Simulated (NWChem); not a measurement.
**the pair CH3NaS···ZnH2: a chain of runs**

Wanted: a single-point energy (singlet CH5NaSZn, B3LYP-D2/pcseg-1), then the energy (singlet CH3NaS, B3LYP-D2/pcseg-1), then a single-point energy (singlet ZnH2, B3LYP-D2/pcseg-1), then the energy (singlet CH3NaS, B3LYP-D2/pcseg-1), then the energy (singlet ZnH2, B3LYP-D2/pcseg-1) of CH5NaSZn and its partners. 

The results are computed with NWChem 7.3.0.

**1. Starting point**

CH5NaSZn has 9 atoms, charge 0, and is taken as a singlet. The two molecules were placed rigidly side by side, at 1 times their contact distance; the pair isn't optimised.

Bond lengths: C1–S2 1.822 Å, S2–Na3 2.478 Å, C1–H4 1.092 Å, C1–H5 1.092 Å, C1–H6 1.092 Å, Zn7–H8 1.544 Å, Zn7–H9 1.544 Å. Angles: C1–S2–Na3 107.5°, S2–C1–H4 108.5°, S2–C1–H5 112.2°, S2–C1–H6 112.2°, H4–C1–H5 107.6°, H4–C1–H6 107.6°, H5–C1–H6 108.6°, H8–Zn7–H9 180.0°.

**2. A single-point energy at B3LYP-D2/pcseg-1 (run 1)**

Input file ch5naszn.nw:

```
echo
start ch5naszn
title "CH5NaSZn"
memory 2200 mb
geometry units angstrom noautosym nocenter noautoz
  C     -0.413100     0.331700    -0.391900
  S     -0.168900    -1.222400     0.527100
  Na     2.035300    -1.083000     1.651500
  H     -1.385700     0.292700    -0.886900
  H      0.344900     0.476700    -1.165000
  H     -0.412500     1.204300     0.265200
  Zn    -1.813000     1.490720    -3.361670
  H     -1.148150     2.842490    -3.702110
  H     -2.477730     0.138900    -3.021300
end
basis spherical bse
  * library pcseg-1
end
dft
  xc b3lyp
  mult 1
  disp vdw 2
  grid fine
  convergence energy 1e-08
  iterations 100
  mulliken
  noprint "final vectors analysis"
end
task dft energy
```

Command:

```
$ nwchem ch5naszn.nw > ch5naszn.out
```

What it wrote:

```text
[...]
          Wavefunction type:  closed shell.
          No. of atoms     :     9
          No. of electrons :    68
[...]
          Charge           :     0
          Spin multiplicity:     1
[...]
          AO basis - number of functions:    98
[...]
              XC Information
              --------------
                         B3LYP Method XC Potential
                     Hartree-Fock (Exact) Exchange  0.200
                        Slater Exchange Functional  0.800 local
                    Becke 1988 Exchange Functional  0.720 non-local
              Lee-Yang-Parr Correlation Functional  0.810
                  VWN I RPA Correlation Functional  0.190 local
[...]
 d= 0,ls=0.0,diis     1  -2380.7964478717 -2.63D+03  1.66D-02  3.32D-01     6.3
[...]
 d= 0,ls=0.0,diis    10  -2380.8510500923 -4.16D-10  3.73D-07  1.88D-09    43.1
         Total DFT energy =    -2380.851050092272
      One electron energy =    -3808.326994752606
           Coulomb energy =     1299.539016964571
    Exchange-Corr. energy =     -118.656789335874
 Nuclear repulsion energy =      246.600043726343
    Dispersion correction =       -0.006326694705
[...]
```

It took 44 s on 1 thread of Intel Xeon Platinum 8488C (Sapphire Rapids), shared host; peak memory 0.12 GiB.

**3. CH3NaS: a single-point energy at B3LYP-D2/pcseg-1 (run 2)**

Input file ch3nas.nw:

```
start ch3nas
memory 2200 mb

geometry units atomic noautosym nocenter noautoz
  C  -0.78064586  0.62682216 -0.74058367
  S  -0.31917474 -2.31000121  0.99607464
  Na  3.84615958 -2.04657339  3.12088269
  H  -2.61859349  0.55312284 -1.67599810
  H   0.65176654  0.90083244 -2.20153094
  H  -0.77951203  2.27579717  0.50115537
end

basis spherical bse
  * library pcseg-1
end

dft
  xc b3lyp
  disp vdw 2
  grid fine
  convergence energy 1e-08
  iterations 100
  mulliken
  noprint "final vectors analysis"
end

task dft
```

Command:

```
$ nwchem ch3nas.nw > ch3nas.out
```

What it wrote:

```text
[...]
          Wavefunction type:  closed shell.
          No. of atoms     :     6
          No. of electrons :    36
[...]
          Charge           :     0
          Spin multiplicity:     1
[...]
          AO basis - number of functions:    57
[...]
              XC Information
              --------------
                         B3LYP Method XC Potential
                     Hartree-Fock (Exact) Exchange  0.200
                        Slater Exchange Functional  0.800 local
                    Becke 1988 Exchange Functional  0.720 non-local
              Lee-Yang-Parr Correlation Functional  0.810
                  VWN I RPA Correlation Functional  0.190 local
[...]
 d= 0,ls=0.0,diis     1   -600.3871964006 -7.00D+02  2.67D-02  2.51D-01     1.7
[...]
 d= 0,ls=0.0,diis    10   -600.4273881927 -1.42D-10  2.71D-07  1.78D-10    11.9
         Total DFT energy =     -600.427388192662
      One electron energy =    -1031.830460256410
           Coulomb energy =      378.133406745422
    Exchange-Corr. energy =      -46.754371516351
 Nuclear repulsion energy =      100.027039382486
    Dispersion correction =       -0.003002547808
[...]
      Total Density - Mulliken Population Analysis
     ---------------------------------------------
    Atom       Charge   Shell Charges
 -----------   ------   -------------------------------------------------------
    1 C    6     6.29   1.99  0.74  0.45  2.12  0.96  0.03
    2 S   16    16.65   2.00  1.99  1.19  0.75  5.98  3.23  1.46  0.04
    3 Na  11    10.34   2.00  1.99  0.26 -0.00  6.00  0.10
    4 H    1     0.90   0.77  0.11  0.02
    5 H    1     0.91   0.77  0.12  0.02
    6 H    1     0.91   0.77  0.12  0.02
[...]
```

Run time: 13 s. Hardware: 1 thread of Intel Xeon Platinum 8488C (Sapphire Rapids), shared host; peak memory 0.11 GiB.

**4. ZnH2: a single-point energy at B3LYP-D2/pcseg-1 (run 3)**

Input file h2zn.nw:

```
start h2zn
title "H2Zn B3LYP"
memory 2200 mb
geometry units atomic noautosym nocenter noautoz
  Zn -3.42607346  2.81705253 -6.35263562
  H  -2.16968905  5.37152761 -6.99597398
  H  -4.68223111  0.26248296 -5.70942954
end
basis "ao basis" spherical bse
  * library pcseg-1
end
dft
  xc b3lyp
  disp vdw 2
  grid fine
  convergence energy 1e-08
  iterations 100
  mulliken
  noprint "final vectors analysis"
end
task dft
```

Command:

```
$ nwchem h2zn.nw > h2zn.out
```

What it wrote:

```text
[...]
          Wavefunction type:  closed shell.
          No. of atoms     :     3
          No. of electrons :    32
[...]
          Charge           :     0
          Spin multiplicity:     1
[...]
          AO basis - number of functions:    41
[...]
              XC Information
              --------------
                         B3LYP Method XC Potential
                     Hartree-Fock (Exact) Exchange  0.200
                        Slater Exchange Functional  0.800 local
                    Becke 1988 Exchange Functional  0.720 non-local
              Lee-Yang-Parr Correlation Functional  0.810
                  VWN I RPA Correlation Functional  0.190 local
[...]
 d= 0,ls=0.0,diis     1  -1780.4087266752 -1.80D+03  1.20D-02  7.43D-02     1.7
[...]
 d= 0,ls=0.0,diis     7  -1780.4216456908 -2.44D-09  1.02D-07  2.62D-11     7.4
         Total DFT energy =    -1780.421645690778
      One electron energy =    -2524.462750991902
           Coulomb energy =      795.208683595272
    Exchange-Corr. energy =      -71.897366197173
 Nuclear repulsion energy =       20.729877920800
    Dispersion correction =       -0.000090017774
[...]
      Total Density - Mulliken Population Analysis
     ---------------------------------------------
    Atom       Charge   Shell Charges
 -----------   ------   -------------------------------------------------------
    1 Zn  30    29.54   2.00  2.00  2.00  0.89  0.24  6.00  6.00  0.47  8.88  1.07  0.00
    2 H    1     1.23   0.71  0.51  0.01
    3 H    1     1.23   0.71  0.51  0.01
[...]
```

It took 8.4 s on 1 thread of Intel Xeon Platinum 8488C (Sapphire Rapids), shared host; peak memory 0.11 GiB.

**5. CH3NaS among ghost functions: a single-point energy at B3LYP-D2/pcseg-1 (with ghost functions) (run 4)**

Input file sp.nw:

```
start sp
title "CH3NaS energy"
memory 2200 mb

geometry units angstrom noautosym nocenter noautoz
   C       -0.413100       0.331700      -0.391900
   S       -0.168900      -1.222400       0.527100
   Na       2.035300      -1.083000       1.651500
   H       -1.385700       0.292700      -0.886900
   H        0.344900       0.476700      -1.165000
   H       -0.412500       1.204300       0.265200
   bqZn    -1.813000     1.490720    -3.361670
   bqH     -1.148150     2.842490    -3.702110
   bqH     -2.477730     0.138900    -3.021300
end

basis "ao basis" spherical bse
   C library pcseg-1
   S library pcseg-1
   Na library pcseg-1
   H library pcseg-1
   bqZn library Zn pcseg-1
   bqH library H pcseg-1
end

dft
   xc b3lyp
   mult 1
   disp vdw 2
   grid fine
   convergence energy 1e-08
   maxiter 100
   mulliken
   print low
end

task dft energy
```

Command:

```
$ nwchem sp.nw > sp.out
```

What it wrote:

```text
[...]
 d= 0,ls=0.0,diis     1   -600.3873088117 -7.00D+02  1.55D-02  2.52D-01     5.2
[...]
 d= 0,ls=0.0,diis    10   -600.4275130536 -1.43D-10  1.61D-07  1.78D-10    40.0
         Total DFT energy =     -600.427513053634
      One electron energy =    -1031.828148681584
           Coulomb energy =      378.130716010308
    Exchange-Corr. energy =      -46.754124358886
 Nuclear repulsion energy =      100.027046523410
    Dispersion correction =       -0.003002546882
[...]
      Total Density - Mulliken Population Analysis
     ---------------------------------------------
    Atom       Charge   Shell Charges
 -----------   ------   -------------------------------------------------------
    1 C    6     6.30   1.99  0.73  0.46  2.12  0.96  0.03
    2 S   16    16.65   2.00  1.99  1.19  0.75  5.98  3.23  1.47  0.04
    3 Na  11    10.34   2.00  1.99  0.26 -0.00  6.00  0.10
    4 H    1     0.88   0.77  0.10  0.02
    5 H    1     0.91   0.77  0.12  0.02
    6 H    1     0.91   0.77  0.12  0.02
    7 X    0     0.00  -0.00 -0.00  0.00 -0.00  0.00  0.00 -0.00  0.00 -0.00  0.00 -0.00
    8 X    0    -0.00  -0.00 -0.00  0.00
    9 X    0     0.00  -0.00  0.00  0.00
[...]
```

Wall time 41 s (1 thread of Intel Xeon Platinum 8488C (Sapphire Rapids), shared host); peak memory 0.12 GiB.

**6. ZnH2 among ghost functions: the energy at B3LYP-D2/pcseg-1 (with ghost functions) (run 5)**

Input file run.nw:

```
start run
memory 2200 mb
geometry units angstrom noautosym nocenter noautoz
   Zn    -1.813000     1.490720    -3.361670
   H     -1.148150     2.842490    -3.702110
   H     -2.477730     0.138900    -3.021300
   bqC     -0.413100     0.331700    -0.391900
   bqS     -0.168900    -1.222400     0.527100
   bqNa     2.035300    -1.083000     1.651500
   bqH     -1.385700     0.292700    -0.886900
   bqH      0.344900     0.476700    -1.165000
   bqH     -0.412500     1.204300     0.265200
end
basis spherical bse
   Zn library pcseg-1
   H library pcseg-1
   bqC library C pcseg-1
   bqS library S pcseg-1
   bqNa library Na pcseg-1
   bqH library H pcseg-1
end
dft
   xc b3lyp
   disp vdw 2
   grid fine
   convergence energy 1e-08
   iterations 100
   mulliken
   print low
end
task dft energy
```

Command:

```
$ nwchem run.nw > run.out
```

What it wrote:

```text
[...]
 d= 0,ls=0.0,diis     1  -1780.4089440913 -1.80D+03  5.09D-03  7.47D-02     6.5
[...]
 d= 0,ls=0.0,diis     7  -1780.4219713110 -2.40D-09  6.04D-08  6.36D-11    33.2
         Total DFT energy =    -1780.421971310991
      One electron energy =    -2524.442066405140
           Coulomb energy =      795.186474481039
    Exchange-Corr. energy =      -71.896168768636
 Nuclear repulsion energy =       20.729879399538
    Dispersion correction =       -0.000090017791
[...]
      Total Density - Mulliken Population Analysis
     ---------------------------------------------
    Atom       Charge   Shell Charges
 -----------   ------   -------------------------------------------------------
    1 Zn  30    29.54   2.00  2.00  2.00  0.89  0.24  6.00  6.00  0.47  8.88  1.07  0.00
    2 H    1     1.23   0.71  0.51  0.01
    3 H    1     1.23   0.71  0.51  0.01
    4 X    0    -0.00  -0.00 -0.00 -0.00  0.00 -0.00  0.00
    5 X    0    -0.00  -0.00 -0.00  0.00 -0.00 -0.00 -0.00  0.00 -0.00
    6 X    0     0.00  -0.00 -0.00  0.00  0.00 -0.00  0.00
    7 X    0     0.01   0.00  0.01  0.00
    8 X    0     0.00   0.00  0.00  0.00
    9 X    0     0.00  -0.00  0.00 -0.00
[...]
```

It took 34 s on 1 thread of Intel Xeon Platinum 8488C (Sapphire Rapids), shared host; peak memory 0.12 GiB.

**7. Results**

| quantity | value |
| --- | --- |
| run 1, B3LYP-D2/pcseg-1: total energy | -2380.85105 Eh |
| run 1, B3LYP-D2/pcseg-1: dipole moment | 8.02 D |
| run 1, B3LYP-D2/pcseg-1: dispersion energy | -16.61 kJ/mol |
| CH3NaS: total energy | -600.42739 Eh |
| CH3NaS: dipole moment | 7.89 D |
| CH3NaS: dispersion energy | -7.88 kJ/mol |
| ZnH2: total energy | -1780.42165 Eh |
| ZnH2: dipole moment | 0.00 D |
| ZnH2: dispersion energy | -0.24 kJ/mol |
| CH3NaS among ghost functions: total energy | -600.42751 Eh |
| CH3NaS among ghost functions: dispersion energy | -7.88 kJ/mol |
| ZnH2 among ghost functions: total energy | -1780.42197 Eh |
| ZnH2 among ghost functions: dispersion energy | -0.24 kJ/mol |
| interaction energy of the rigid parts CH3NaS and ZnH2 (parts in their own basis; closest atoms 2.40 Å apart) | -0.055 eV |
| interaction energy of the rigid parts CH3NaS and ZnH2 (parts in the whole basis, counterpoise; closest atoms 2.40 Å apart) | -0.043 eV |

The interaction energy of the rigid parts CH3NaS and ZnH2 (parts in their own basis; closest atoms 2.40 Å apart) is −0.05 eV (−5.3 kJ/mol): the parts attract. Without counterpoise this holds the superposition error of the basis. The interaction energy of the rigid parts CH3NaS and ZnH2 (parts in the whole basis, counterpoise; closest atoms 2.40 Å apart) is −0.04 eV (−4.1 kJ/mol): the parts attract. The basis-set superposition error is 1.2 kJ/mol.
